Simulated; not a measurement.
This script makes vertical energies of changing the electron count of C2H6Cl2Si, SMILES CC(Cl)[SiH2]Cl with the DFT code, driven from Python.

Input file `c2h6cl2si.xyz`:
```text
11

C    -1.10250   -0.81200    0.44250
C     0.14000    0.00520    0.65160
Cl    1.29730   -1.06960    1.44930
Si    1.03430    0.70730   -0.87550
Cl   -0.27480    2.07790   -1.76100
H    -1.55230   -1.12240    1.37930
H    -0.97790   -1.62640   -0.22770
H    -1.88130   -0.11350   -0.02830
H    -0.04600    0.84050    1.39900
H     2.23030    1.40890   -0.53430
H     1.19830   -0.35290   -1.87450
```

`c2h6cl2si.py`:
```python
'''Removing and adding an electron on C2H6Cl2Si at fixed geometry.'''

import dft as az


def energy(molecule, charge=0, unpaired=0):
    calc = (
        molecule.calculation()
        .basis(gaussian='def2-SVPD')
        .functional('pbe0', dispersion='d4')
    )
    if charge:
        calc = calc.charge(charge)
    if unpaired:
        calc = calc.spin('collinear', total=unpaired)
    return calc.run(threads=1).report['free_energy_ev']

geometry = az.Crystal.molecule_from_extxyz('c2h6cl2si.xyz')

# total-energy differences at one geometry
parent = energy(geometry, 0, 0)
cation = energy(geometry, 1, 1)
print(f'E(N)   = {parent:.5f} eV')
print(f'E(N-1) = {cation:.5f} eV  (1 unpaired)')
print(f'vertical ionisation energy {cation - parent:.3f} eV')
anion = energy(geometry, -1, 1)
print(f'E(N+1) = {anion:.5f} eV  (1 unpaired)')
print(f'vertical electron affinity {parent - anion:.3f} eV' + ('' if anion < parent else ' (unbound in this basis)'))
print(f'fundamental gap IP - EA = {cation + anion - 2 * parent:.3f} eV')
```

What does it cost to change the electron count at this fixed geometry?

At this unrelaxed geometry removing an electron costs 10.26 eV and an added one is unbound in this basis (by 1.17 eV).

The output:

Output of `python c2h6cl2si.py`:
```text
E(N)   = -35070.90622 eV
E(N-1) = -35060.64603 eV  (1 unpaired)
vertical ionisation energy 10.260 eV
E(N+1) = -35069.73204 eV  (1 unpaired)
vertical electron affinity -1.174 eV (unbound in this basis)
fundamental gap IP - EA = 11.434 eV
```

What to keep in mind:
- Total energies depend on the basis set; only differences at equal settings carry meaning.
- The geometry is a force-field or estimated start, not a minimum of this method, and the basis set is short of its limit. All parts are taken at fixed geometry, without zero-point energy. At an unrelaxed start these energies can be a whole eV from those at the minimum, and a small affinity can change sign.
- A negative electron affinity means that the anion is unbound here; its size hangs on the basis and tends to about zero as the basis grows, and so does its part in any gap built on it.
- It ran for 84 s on 1 thread of Arm Neoverse V1, on a shared host, peak memory 0.74 GiB.

(Lines on the test bed's own set-up are left out of the output.)
